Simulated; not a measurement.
# BeSe3: one candidate of a structure search, part 2 of 3

Where does this trial cell of BeSe3 go when cell and atoms are let free, and does the end survive a random kick?

DFT PBE, scalar-relativistic, plane waves, PAW.

## 4. Final relaxation

The end of the coarse run is made exact in the group found at a tolerance of 0.06 Å and reduced to its primitive cell.

Input file input.yaml:

```yaml
crystal:
  lattice:
    - [4.8116984316, 0.0, 0.0]
    - [-2.4058492158, 4.1670530771, 0.0]
    - [0.0, 0.0, 4.2358059777]
  atoms:
    - { symbol: Be, position: [0.0, 0.0, 0.5] }
    - { symbol: Se, position: [0.3333333333, 0.6666666667, 0.5] }
    - { symbol: Se, position: [0.6666666667, 0.3333333333, 0.5] }
    - { symbol: Se, position: [0.0, 0.0, 0.0] }
basis:
  ecutwfc: 420
kpoints:
  mp_grid: { grid: [12, 12, 12] }
hamiltonian:
  xc: pbe
scf:
  occupations: { method: gaussian, width: 0.1 }
output:
  forces: true
  stress: true
  eigenvalues: true
  write_density: true
  write_potential: true
  elf: true
  volumetric_format: npy
relax:
  adjacent_minimum: "off"
  f_tol: 0.01
  max_steps: 80
  cell: { stress_tol: 0.05 }
```

Launch:

```console
$ dft run input.yaml --threads 1 --pin off --max-ram 2560MiB --backend cpu --events-out ev --progress --plain --runs-dir out
```

Log:

```text
Warning: RAYON_NUM_THREADS=1 ignored (pool sized by the plan → 1); use --threads N
Engine: dft, aarch64-unknown-linux-gnu
Pseudopotentials: kind: paw
Pseudopotential: Be, paw, valence charge 2, recommended cutoff 420 eV (normal), Be.paw
Pseudopotential: Se, paw, valence charge 16, recommended cutoff 420 eV (normal), Se.paw
Functional definition: PBE
  parameter kappa = 0.804
  parameter beta = 0.06672455060314922
  exchange = pbe_x(kappa = kappa, mu = beta*pi^2/3)
  correlation = pbe_c(beta = beta)
Crystal: 4 atoms, lattice volume = 84.930 Å³
Basis set: ecut = 420 eV, 1659 PW (Γ), exchange–correlation on 72×72×60 points (8 copies of the dense FFT grid, shifted against one another)
Bands: 30, of which v1, the nominal top of the filled ones, is band 25 counted from 1 (24 counted from 0)
Symmetry: 24 space group operations
Space group: P6/mmm (ITA 191), of the structure as read, at distance tolerance 4.4e-5 Å
k-points: 133 of 1728
Non-local potential: Be, projectors of the file, l = 0: 2, l = 1: 2, l = 2: 1
Non-local potential: Se, projectors of the file, l = 0: 2, l = 1: 2, l = 2: 3, l = 3: 1
PAW form: soft (Blöchl's): semilocal exchange-correlation on the pseudo side does not see the compensation charge
PAW one-centre angular grid: Be, 110 points (default); XC on 64 Gauss nodes
PAW one-centre angular grid: Se, 590 points (default); XC on 64 Gauss nodes
Initial density: superposition of atomic densities (neutral atoms: chi_scale 0, normalization atom), corrected by the library's trained network
Initial wavefunctions: pseudopotential atomic-orbital guess
Functional: x = pbe(κ = 0.804, μ = 0.2195149727645171), c = pbe(β = 0.06672455060314922)
SCF iter   1: F=—  HF=-16498.360729 eV  |F-HF|=—  |Δ(HF+E_count)|=         —  Δρ=8.99e-3  dr2=1.90e-1  ethr=1.77e-3  ⟨swp⟩=7.0  Hψ=16389  notcnv=0
preconditioner: auto → LDOS  [metal: Δε(μ)=0.013 eV  Ē_g=9.114 eV  σ=0.100 eV  W_gap=0.07  n_scr=20 (ndim 8)  ℏωp=18.0 eV  f_vac=0.045  D(μ)=2.99/eV (n_scr^D=20)  β→1.0]
SCF iter   2: F=—  HF=-16498.327981 eV  |F-HF|=—  |Δ(HF+E_count)|=   3.27e-2  Δρ=2.94e-3  dr2=1.34e-2  ethr=3.80e-4  ⟨swp⟩=2.0  Hψ=5627  notcnv=0  defer=36
SCF iter   3: F=—  HF=-16498.326279 eV  |F-HF|=—  |Δ(HF+E_count)|=   1.70e-3  Δρ=1.29e-3  dr2=3.04e-3  ethr=2.68e-5  ⟨swp⟩=2.2  Hψ=5275  notcnv=0  defer=36
SCF iter   4: F=—  HF=-16498.325618 eV  |F-HF|=—  |Δ(HF+E_count)|=   6.60e-4  Δρ=1.40e-4  dr2=2.51e-5  ethr=6.07e-6  ⟨swp⟩=2.2  Hψ=5452  notcnv=0  defer=36
SCF iter   5: F=—  HF=-16498.325572 eV  |F-HF|=—  |Δ(HF+E_count)|=   4.65e-5  Δρ=5.55e-5  dr2=5.31e-6  ethr=5.01e-8  ⟨swp⟩=2.0  Hψ=7295  notcnv=0  defer=36
SCF iter   6: F=—  HF=-16498.325572 eV  |F-HF|=—  |Δ(HF+E_count)|=   3.48e-7  Δρ=1.49e-5  dr2=2.11e-7  ethr=1.06e-8  ⟨swp⟩=2.1  Hψ=5872  notcnv=0  defer=36
SCF iter   7: F=-16498.325572 eV  HF=-16498.325572 eV  |F-HF|=3.38e-9  |Δ(HF+E_count)|=   8.39e-8  Δρ=3.20e-6  dr2=1.10e-8  ethr=2.00e-10  ⟨swp⟩=9.2  Hψ=25362  notcnv=0
SCF 1 converged in 7 iterations: F = -16498.325572 eV  dr2 = 1.10e-8
relax step   1: F+E_penalty+E_count = -16498.32557166 eV  Δ(F+E_penalty+E_count) = +0.000e0 eV  max|allowed force component| = 2.082e-17 eV/Å  Δτ_max = 0.0000 Å  P = +0.115 GPa  Ω = 84.930 Å³  (7 SCF iters, dr2 threshold 1.00e-7 eV, accepted)
Crystal: 4 atoms, lattice volume = 84.776 Å³
Initial density: handed on by an earlier stage of this run
Initial wavefunctions: those handed on with the density
iter 1 solved again at ethr=8.52e-8 eV; its pass at ethr=3.10e-3 eV (dr2=4.26e-5 eV) is discarded
SCF iter   1: F=—  HF=-16498.327035 eV  |F-HF|=—  |Δ(HF+E_count)|=         —  Δρ=2.83e-4  dr2=6.72e-5  ethr=8.52e-8  ⟨swp⟩=3.0  Hψ=19355  notcnv=0
preconditioner: auto → LDOS  [metal: Δε(μ)=0.015 eV  Ē_g=9.151 eV  σ=0.100 eV  W_gap=0.09  n_scr=20 (ndim 8)  ℏωp=18.0 eV  f_vac=0.043  D(μ)=3.61/eV (n_scr^D=26)  β→1.0]
SCF iter   2: F=—  HF=-16498.326980 eV  |F-HF|=—  |Δ(HF+E_count)|=   5.54e-5  Δρ=9.01e-5  dr2=7.47e-6  ethr=8.52e-8  ⟨swp⟩=2.0  Hψ=5425  notcnv=0
SCF iter   3: F=-16498.326978 eV  HF=-16498.326979 eV  |F-HF|=3.93e-7  |Δ(HF+E_count)|=   9.61e-7  Δρ=1.52e-5  dr2=3.43e-7  ethr=8.00e-10  ⟨swp⟩=6.5  Hψ=27980  notcnv=0
SCF 2 converged in 3 iterations: F = -16498.326978 eV  dr2 = 3.43e-7
relax step   2: F+E_penalty+E_count = -16498.32697832 eV  Δ(F+E_penalty+E_count) = -1.407e-3 eV  max|allowed force component| = 8.327e-17 eV/Å  Δτ_max = 0.0000 Å  P = +0.190 GPa  Ω = 84.776 Å³  energy of the carried Pulay correction = +1.337e-5 eV  (3 SCF iters, dr2 threshold 4.00e-7 eV, accepted)
Crystal: 4 atoms, lattice volume = 85.332 Å³
iter 1 solved again at ethr=8.88e-7 eV; its pass at ethr=3.10e-3 eV (dr2=4.44e-4 eV) is discarded
SCF iter   1: F=—  HF=-16498.327655 eV  |F-HF|=—  |Δ(HF+E_count)|=         —  Δρ=6.15e-4  dr2=5.26e-4  ethr=8.88e-7  ⟨swp⟩=2.1  Hψ=18608  notcnv=0
preconditioner: auto → LDOS  [metal: Δε(μ)=0.027 eV  Ē_g=9.128 eV  σ=0.100 eV  W_gap=0.15  n_scr=20 (ndim 8)  ℏωp=18.0 eV  f_vac=0.047  D(μ)=3.59/eV (n_scr^D=26)  β→1.0]
SCF iter   2: F=—  HF=-16498.327468 eV  |F-HF|=—  |Δ(HF+E_count)|=   1.87e-4  Δρ=1.58e-4  dr2=1.43e-5  ethr=8.88e-7  ⟨swp⟩=2.0  Hψ=5160  notcnv=0
SCF iter   3: F=—  HF=-16498.327431 eV  |F-HF|=—  |Δ(HF+E_count)|=   3.68e-5  Δρ=3.73e-5  dr2=2.69e-6  ethr=8.00e-10  ⟨swp⟩=11.0  Hψ=37117  notcnv=0
SCF iter   4: F=-16498.327430 eV  HF=-16498.327430 eV  |F-HF|=1.45e-7  |Δ(HF+E_count)|=   7.25e-7  Δρ=1.19e-5  dr2=2.45e-7  ethr=8.00e-10  ⟨swp⟩=6.1  Hψ=26447  notcnv=0
SCF 3 converged in 4 iterations: F = -16498.327430 eV  dr2 = 2.45e-7
relax step   3: F+E_penalty+E_count = -16498.32743024 eV  Δ(F+E_penalty+E_count) = -4.519e-4 eV  max|allowed force component| = 3.065e-17 eV/Å  Δτ_max = 0.0000 Å  P = -0.202 GPa  Ω = 85.332 Å³  energy of the carried Pulay correction = -2.089e-5 eV  (4 SCF iters, dr2 threshold 4.00e-7 eV, accepted)
Crystal: 4 atoms, lattice volume = 85.008 Å³
iter 1 solved again at ethr=1.44e-7 eV; its pass at ethr=3.10e-3 eV (dr2=7.18e-5 eV) is discarded
SCF iter   1: F=—  HF=-16498.327716 eV  |F-HF|=—  |Δ(HF+E_count)|=         —  Δρ=1.83e-4  dr2=6.94e-5  ethr=1.44e-7  ⟨swp⟩=2.0  Hψ=18323  notcnv=0
preconditioner: auto → LDOS  [metal: Δε(μ)=0.026 eV  Ē_g=9.141 eV  σ=0.100 eV  W_gap=0.15  n_scr=20 (ndim 8)  ℏωp=18.0 eV  f_vac=0.046  D(μ)=3.59/eV (n_scr^D=26)  β→1.0]
SCF iter   2: F=—  HF=-16498.327652 eV  |F-HF|=—  |Δ(HF+E_count)|=   6.45e-5  Δρ=5.17e-5  dr2=1.34e-6  ethr=1.39e-7  ⟨swp⟩=2.0  Hψ=5147  notcnv=0
SCF iter   3: F=—  HF=-16498.327652 eV  |F-HF|=—  |Δ(HF+E_count)|=   5.34e-7  Δρ=1.31e-5  dr2=3.26e-7  ethr=3.16e-10  ⟨swp⟩=9.6  Hψ=35367  notcnv=0
SCF iter   4: F=-16498.327652 eV  HF=-16498.327652 eV  |F-HF|=5.35e-8  |Δ(HF+E_count)|=   1.34e-7  Δρ=5.18e-6  dr2=6.11e-8  ethr=3.16e-10  ⟨swp⟩=8.4  Hψ=29819  notcnv=0
SCF 4 converged in 4 iterations: F = -16498.327652 eV  dr2 = 6.11e-8
  Residual-converged pass: ⟨swp⟩=1.0  Hψ=4523  notcnv=0  max |occ|·‖R‖ = 7.1e-9 eV (tolerance 1.0e-8 eV)  dr2=6.11e-8  dr2_onsite=8.73e-9  max |Δocc| = 6.4e-11
relax step   4: F+E_penalty+E_count = -16498.32765225 eV  Δ(F+E_penalty+E_count) = -2.220e-4 eV  max|allowed force component| = 7.401e-17 eV/Å  Δτ_max = 0.0000 Å  P = +0.010 GPa  Ω = 85.008 Å³  energy of the carried Pulay correction = +7.508e-7 eV  (4 SCF iters, dr2 threshold 1.58e-7 eV, accepted)
Initial wavefunctions: pseudopotential atomic-orbital guess (no wavefunctions were taken with the density)
iter 1 solved again at ethr=8.37e-7 eV; its pass at ethr=3.10e-3 eV (dr2=4.18e-4 eV) is discarded
SCF iter   1: F=—  HF=-16498.327200 eV  |F-HF|=—  |Δ(HF+E_count)|=         —  Δρ=1.79e-4  dr2=6.39e-7  ethr=8.37e-7  ⟨swp⟩=2.3  Hψ=24773  notcnv=0
eigensolver tolerance schedule: the retry pair's looser diagonalisation over-reported the residual by 653.69 of it (diagonalisation noise at 0.21 of the residual, at the tolerance the schedule requests for it); recorded, not acted on — ethr = c·dr2/N_el stays at c = 1.0e-1
preconditioner: auto → LDOS  [metal: Δε(μ)=0.027 eV  Ē_g=9.142 eV  σ=0.100 eV  W_gap=0.15  n_scr=20 (ndim 8)  ℏωp=18.0 eV  f_vac=0.046  D(μ)=3.59/eV (n_scr^D=26)  β→1.0]
SCF iter   2: F=—  HF=-16498.327654 eV  |F-HF|=—  |Δ(HF+E_count)|=   4.53e-4  Δρ=3.58e-6  dr2=1.42e-8  ethr=1.28e-9  ⟨swp⟩=2.0  Hψ=5592  notcnv=0
SCF iter   3: F=—  HF=-16498.327654 eV  |F-HF|=—  |Δ(HF+E_count)|=   1.01e-9  Δρ=1.05e-6  dr2=8.13e-10  ethr=2.83e-11  ⟨swp⟩=2.2  Hψ=7355  notcnv=0
SCF iter   4: F=—  HF=-16498.327654 eV  |F-HF|=—  |Δ(HF+E_count)|=   1.78e-9  Δρ=5.03e-7  dr2=2.39e-10  ethr=1.63e-12  ⟨swp⟩=2.0  Hψ=7335  notcnv=0
SCF iter   5: F=—  HF=-16498.327654 eV  |F-HF|=—  |Δ(HF+E_count)|=  6.18e-11  Δρ=3.14e-7  dr2=6.02e-11  ethr=1.00e-12  ⟨swp⟩=1.1  Hψ=4001  notcnv=0
SCF iter   6: F=-16498.327654 eV  HF=-16498.327654 eV  |F-HF|=8.73e-11  |Δ(HF+E_count)|=  9.35e-10  Δρ=1.03e-7  dr2=6.92e-12  ethr=1.00e-12  ⟨swp⟩=5.0  Hψ=16215  notcnv=0
SCF 5 converged in 6 iterations: F = -16498.327654 eV  dr2 = 6.92e-12
relax step   5: F+E_penalty+E_count = -16498.32765384 eV  Δ(F+E_penalty+E_count) = -1.586e-6 eV  max|allowed force component| = 7.864e-17 eV/Å  Δτ_max = 0.0000 Å  P = +0.011 GPa  Ω = 85.008 Å³  stress off target by 1.83e-2 GPa  SCF on the basis re-selected at this cell (its energy is not comparable with the rows above)  (6 SCF iters)
basis re-selected at this cell: Δ(F+E_penalty+E_count) = -1.586e-6 eV, ΔP = +0.000 GPa vs the last step (what re-selecting the basis moved, of the pressure what is left beyond the Pulay correction that the steps carried, after the strain that the cell walked since its last selection, with what the two solves' SCF thresholds leave and, on support functions, any second-order correction that the steps lacked; it is no measure of the basis error at this ecutwfc). This SCF's stress stands 1.83e-2 GPa from its target on what of the cell is left free (relax.cell.stress_tol is 5.00e-2 GPa) and its largest allowed force component is 7.86e-17 eV/Å (relax.f_tol is 1.00e-2 eV/Å): within both
SCF converged after 6 iterations
Free energy (F): -16498.327654 eV
Harris-Foulkes:  -16498.327654 eV  (|F-HF|=8.73e-11)
Internal energy: -16498.309714 eV  (E = F + TS)
E sigma→0 (E₀):  -16498.318684 eV
Entropy (-TS):   -0.017940 eV (-4.485 meV/atom)
Fermi energy:    7.499567 eV
--- Per-component energies (eV) ---
  E_band       = -1176.186893
  E_kinetic    = 369.480949
  E_local      = -7351.642134  (includes V_loc(G=0)·N_el)
  E_nonlocal   = -1780.028177
  E_hartree    = 3622.442807
  E_xc         = -329.040853
  E_vxc        = -310.926829  (∫ρ·V_xc dr)
  E_paw        = -5794.892615  (= ΣΔE_a)
  E_vpaw       = 652.045507  (= ΣTr[D̂ρ^β])
  E_aug_tail   = -0.001755  (compensation charges beyond the density's cutoff)
  E_ewald      = -5234.627936
  E_smearing   = -0.017940  (= −TS)
  E_closure    = -0.000000  (closes the sum)
  Σ components = -16498.327654   (vs F -16498.327654, Δ=0.00e0)
--- Forces (eV/Å), atoms counted from 1 ---
  atom   1  Be     0.00000000    -0.00000000     0.00000000
  atom   2  Se     0.00000000    -0.00000000    -0.00000000
  atom   3  Se     0.00000000     0.00000000     0.00000000
  atom   4  Se    -0.00000000    -0.00000000     0.00000000
  max |Σ_I F_I| component: 9.25e-18 eV/Å
--- Stress (GPa, compression-positive) ---
        0.018252       0.000000      -0.000000
       -0.000000       0.018252      -0.000000
       -0.000000      -0.000000      -0.003700
  P = ⅓ Tr σ = 0.0109 GPa (0.109 kbar)
--- Band table (eV; the first three rows and the last of 133) ---
  k-point 0: bands = ["-40.5716", "-40.5716", "-40.5604", "-40.5604", "-40.4180", "-40.4180", "-40.4123", "-40.4123", "-40.3732", "-40.3602", "-40.0642", "-40.0546", "-40.0546", "-40.0491", "-40.0491", "-7.4113", "-4.6349", "-3.1000", "2.4746", "3.2666", "3.2666", "4.0303", "4.0303", "6.3760", "8.2205", "8.7000", "8.7000", "8.9792", "13.0426", "15.4387"]
  k-point 1: bands = ["-40.5716", "-40.5716", "-40.5604", "-40.5604", "-40.4180", "-40.4180", "-40.4123", "-40.4123", "-40.3732", "-40.3602", "-40.0642", "-40.0546", "-40.0546", "-40.0491", "-40.0491", "-7.3866", "-4.6779", "-3.0948", "2.4886", "3.2758", "3.2758", "4.0796", "4.0796", "6.2351", "8.1592", "8.5524", "8.5524", "9.1439", "13.2883", "15.1289"]
  k-point 2: bands = ["-40.5716", "-40.5716", "-40.5604", "-40.5604", "-40.4180", "-40.4180", "-40.4123", "-40.4123", "-40.3732", "-40.3602", "-40.0643", "-40.0546", "-40.0546", "-40.0491", "-40.0491", "-7.3153", "-4.7989", "-3.0805", "2.5358", "3.3012", "3.3012", "4.2268", "4.2268", "5.8754", "7.9982", "8.1555", "8.1555", "9.6181", "13.9657", "14.8664"]
  k-point 132: bands = ["-40.5780", "-40.5663", "-40.5663", "-40.5539", "-40.4186", "-40.4152", "-40.4152", "-40.4118", "-40.3664", "-40.3664", "-40.0646", "-40.0546", "-40.0546", "-40.0492", "-40.0492", "-5.3676", "-5.3676", "-5.2563", "0.2288", "3.9460", "3.9460", "5.1473", "5.4935", "5.4935", "7.8725", "7.8725", "10.3494", "12.9463", "12.9463", "13.4173"]
--- Relaxed structure (4 steps of the walk, 4 accepted, 1 SCFs on fresh bases) ---
  F+E_penalty+E_count = -16498.32765384 eV   max|allowed force component| = 7.864e-17 eV/Å   (the final SCF, on the basis selected at the relaxed cell)
  cell:  # Å, volume = 85.0083 Å³
    - [4.79429835346384, 0.0, -9.362416198379619e-50]
    - [-2.39714917673192, 4.151984167421592, 3.53025638895834e-19]
    - [-8.24186699616121e-50, 3.5885026752628956e-19, 4.2705169270023005]
  atoms:
    - { symbol: Be, position: [2.1064858766735392e-35, 6.018531076210112e-35, 0.49999999999999994] }
    - { symbol: Se, position: [0.33333333333333326, 0.6666666666666666, 0.49999999999999994] }
    - { symbol: Se, position: [0.6666666666666667, 0.33333333333333326, 0.49999999999999994] }
    - { symbol: Se, position: [1.9980911140389339e-35, 8.665881088878583e-35, -1.1591269220898192e-69] }
```

It took 90 s on 1 thread of Arm Neoverse V2, shared host; peak memory 0.54 GiB.

The steps of the relaxation:

| step | E - E(step 1) (eV/cell) | largest force component (eV/Å) | pressure (GPa) | volume (Å³) |
| --- | --- | --- | --- | --- |
| 1 | 0.0000 | 0.0000 | 0.12 | 84.93 |
| 2 | -0.0014 | 0.0000 | 0.19 | 84.78 |
| 3 | -0.0019 | 0.0000 | -0.20 | 85.33 |
| 4 | -0.0021 | 0.0000 | 0.01 | 85.01 |
| 5 | -0.0021 | 0.0000 | 0.01 | 85.01 |

Step 1 is the start. Step 5 repeats the geometry before it on a plane-wave basis chosen anew for that cell, so its energy need not be comparable with the rows above.

|  | before | after | change |
| --- | --- | --- | --- |
| a (Å) | 4.812 | 4.794 | -0.4 % |
| b (Å) | 4.812 | 4.794 | -0.4 % |
| c (Å) | 4.236 | 4.271 | +0.8 % |
| volume (Å³/atom) | 21.23 | 21.25 | +0.1 % |
| shortest distance (Å) | 2.118 | 2.135 | +0.8 % |
| space group (0.01 Å) | P6/mmm | P6/mmm | same |

Forces and stress were held to the start's 24 operations: a distortion of lower symmetry was not tested.

Density in a lattice plane of the grid's cell (edges 4.79 and 4.79 Å, at 0.500 of the third edge), which holds Be and Se.

Ten even steps from ' ' (0.05 e/Å³) to '@' (39.77 e/Å³):
```
                                                
                                                
                                                
                  ....                          
              ..::--::..                        
            ..==%%##--..                        
            --##@@**::                          
          ..--++==::                            
            ......                              
                                                
                                ......          
                              ::==++--..        
                            ::**@@##--          
                          ..--##%%==..          
                          ..::--::..            
                            ....                
                                                
                                                
                                                
                                                
```
Columns run along the first of these edges and rows up along the second, over one cell in 24 and 20 even steps from the bottom left corner. Atoms in the plane (fractional): Be at (0.00, 0.00), Se at (0.33, 0.67), Se at (0.67, 0.33).

ELF in the same plane.

Ten even steps from ' ' (0.00) to '@' (0.74):
```
    ..::========++++********++====--==--::      
  ..--======++**##%%%%%%%%%%##**++====--::      
::--====++**%%@@@@@@@@@@@@@@%%##++====----::....
----==++##%%@@@@@@%%%%@@@@@@@@##++====----------
----++##%%@@@@%%++==++%%@@@@%%##++------======--
--==**%%@@@@##==::::==%%@@@@%%++==--====++====--
--==##@@@@%%++::::--**@@@@%%**======++******++==
==++##@@@@%%++--==**@@@@%%**====**##%%%%%%##**++
==**%%@@@@%%####%%@@@@%%**++++##%%@@@@@@@@%%##++
++**%%@@@@@@@@@@@@@@%%**++**%%@@@@@@@@@@@@@@%%**
==++##%%@@@@@@@@%%##++++**%%@@@@%%####%%@@@@%%**
==++**##%%%%%%##**====**%%@@@@**==--++%%@@@@##++
--==++******++======**%%@@@@**--::::++%%@@@@##==
----====++====--==++%%@@@@%%==::::==##@@@@%%**==
----======------++##%%@@@@%%++==++%%@@@@%%##++--
------------====++##@@@@@@@@%%%%@@@@@@%%##++==--
::....::----====++##%%@@@@@@@@@@@@@@%%**++====--
        ::--====++**##%%%%%%%%%%##**++======--..
        ::--==--====++********++++========::..  
      ..----------====++++++====----------..    
```
Columns run along the first of these edges and rows up along the second, over one cell in 24 and 20 even steps from the bottom left corner. Atoms in the plane (fractional): Be at (0.00, 0.00), Se at (0.33, 0.67), Se at (0.67, 0.33).

Both are smooth fields of the valence electrons: close to the nuclei they are not physical.

The highest ELF values outside the cores: 0.87 beside Se, off the lines to its neighbours, 1.0 Å from Se; 0.83 in the shell around Se, 1.0 Å from Se.

## 5. Changed: mp_grid.grid [10, 10, 10], occupations.method tetrahedron_uncorrected, n_extra_bands 2, width left out

Input file input.yaml:

```yaml
crystal:
  lattice:
    - [4.7942983535, 0.0, 0.0]
    - [-2.3971491767, 4.1519841674, 0.0]
    - [0.0, 0.0, 4.270516927]
  atoms:
    - { symbol: Be, position: [0.0, 0.0, 0.5] }
    - { symbol: Se, position: [0.3333333333, 0.6666666667, 0.5] }
    - { symbol: Se, position: [0.6666666667, 0.3333333333, 0.5] }
    - { symbol: Se, position: [0.0, 0.0, 0.0] }
basis:
  ecutwfc: 420
kpoints:
  mp_grid: { grid: [10, 10, 10] }
hamiltonian:
  xc: pbe
scf:
  occupations: { method: tetrahedron_uncorrected }
  n_extra_bands: 2
output:
  forces: true
  eigenvalues: true
  stress: true
```

Launch:

```console
$ dft run input.yaml --threads 1 --pin off --max-ram 2560MiB --backend cpu --events-out ev --progress --plain --runs-dir out
```

Log, cut to the lines that bear on the results:

```text
Warning: RAYON_NUM_THREADS=1 ignored (pool sized by the plan → 1); use --threads N
scf.n_extra_bands = 2 over 25 filled bands (N_el = 50.0): the run solves 27 bands
[...]
[... 4 set-up lines as earlier in the session ...]
[...]
Crystal: 4 atoms, lattice volume = 85.008 Å³
[...]
  atom   1  Be     0.00000000    -0.00000000     0.00000000
  atom   2  Se    -0.00000000    -0.00000000     0.00000000
  atom   3  Se     0.00000000     0.00000000     0.00000000
  atom   4  Se    -0.00000000     0.00000000     0.00000000
[...]
--- Stress (GPa, compression-positive) ---
        0.243099      -0.000000       0.000000
        0.000000       0.243099       0.000000
        0.000000       0.000000       0.038928
  P = ⅓ Tr σ = 0.1750 GPa (1.750 kbar)
--- Band table (eV; the first three rows and the last of 84) ---
[... band rows left out ...]
[...]
```

Run time: 10 s. Hardware: 1 thread of Arm Neoverse V2, shared host; peak memory 0.41 GiB.

| run | ending | energy change | pressure (GPa) | gap (eV) | force (eV/Å) | cycles | time |
| --- | --- | --- | --- | --- | --- | --- | --- |
| step 4 | converged | 0 | 0.0 | 0.00 | 0.00 | - | 90 s |
| variant | converged | +17.0 meV/atom (σ→0) | 0.2 | 0.00 | 0.00 | 8 | 10 s |

Changing the k-point mesh, smearing and band count moves the energy by +17.0 meV/atom (σ→0 values). More than one kind of setting changed, and this run alone doesn't tell their shares apart. These settings are too coarse to quote as the system's properties.

## 6. Kick test: the unmoved cell on a coarse mesh

Input file input.yaml:

```yaml
crystal:
  lattice:
    - [0.0, 0.0, 4.270516927]
    - [4.7942983535, 0.0, 0.0]
    - [0.0, 8.3039683348, 0.0]
  atoms:
    - { symbol: Be, position: [0.5, 1.0, 0.0] }
    - { symbol: Be, position: [0.5, 0.5, 0.5] }
    - { symbol: Se, position: [0.5, 1.0, 0.3333333333] }
    - { symbol: Se, position: [0.5, 0.5, 0.8333333333] }
    - { symbol: Se, position: [0.5, 0.5, 0.1666666667] }
    - { symbol: Se, position: [0.5, 0.0, 0.6666666667] }
    - { symbol: Se, position: [1.0, 1.0, 0.0] }
    - { symbol: Se, position: [1.0, 0.5, 0.5] }
basis:
  ecutwfc: 420
kpoints:
  mp_grid: { grid: [6, 4, 4] }
hamiltonian:
  xc: pbe
scf:
  occupations: { method: gaussian, width: 0.2 }
  lower_state_search: "off"
output:
  forces: true
  stress: true
  eigenvalues: true
```

Launch:

```console
$ dft run input.yaml --threads 1 --pin off --max-ram 2560MiB --backend cpu --events-out ev --progress --plain --runs-dir out
```

Log, cut to the lines that bear on the results:

```text
[...]
SCF converged after 8 iterations
Free energy (F): -32996.665344 eV
[...]
E sigma→0 (E₀):  -32996.585884 eV
Entropy (-TS):   -0.158920 eV (-19.865 meV/atom)
Fermi energy:    7.492370 eV
[...]
--- Forces (eV/Å), atoms counted from 1 ---
  atom   1  Be     0.00000000     0.00000000     0.00000000
  atom   2  Be     0.00000000    -0.00000000     0.00000000
  atom   3  Se    -0.00000000    -0.01460184     0.00000000
[...]
  atom   5  Se    -0.00000000     0.01460184     0.00000000
  atom   6  Se    -0.00000000     0.01460184     0.00000000
  atom   7  Se     0.00000000     0.00000000    -0.00000000
  atom   8  Se     0.00000000     0.00000000     0.00000000
[...]
--- Stress (GPa, compression-positive) ---
        0.590101       0.000000      -0.000000
        0.000000      -0.489211       0.000000
        0.000000       0.000000       0.255299
  P = ⅓ Tr σ = 0.1187 GPa (1.187 kbar)
--- Band table (eV; the first three rows and the last of 36) ---
[...]
```

Run time: 20 s. Hardware: 1 thread of Arm Neoverse V2, shared host; peak memory 0.54 GiB.

The cell holds 8 atoms, 2 times the relaxed one.

(Continued in part 3 of 3.)
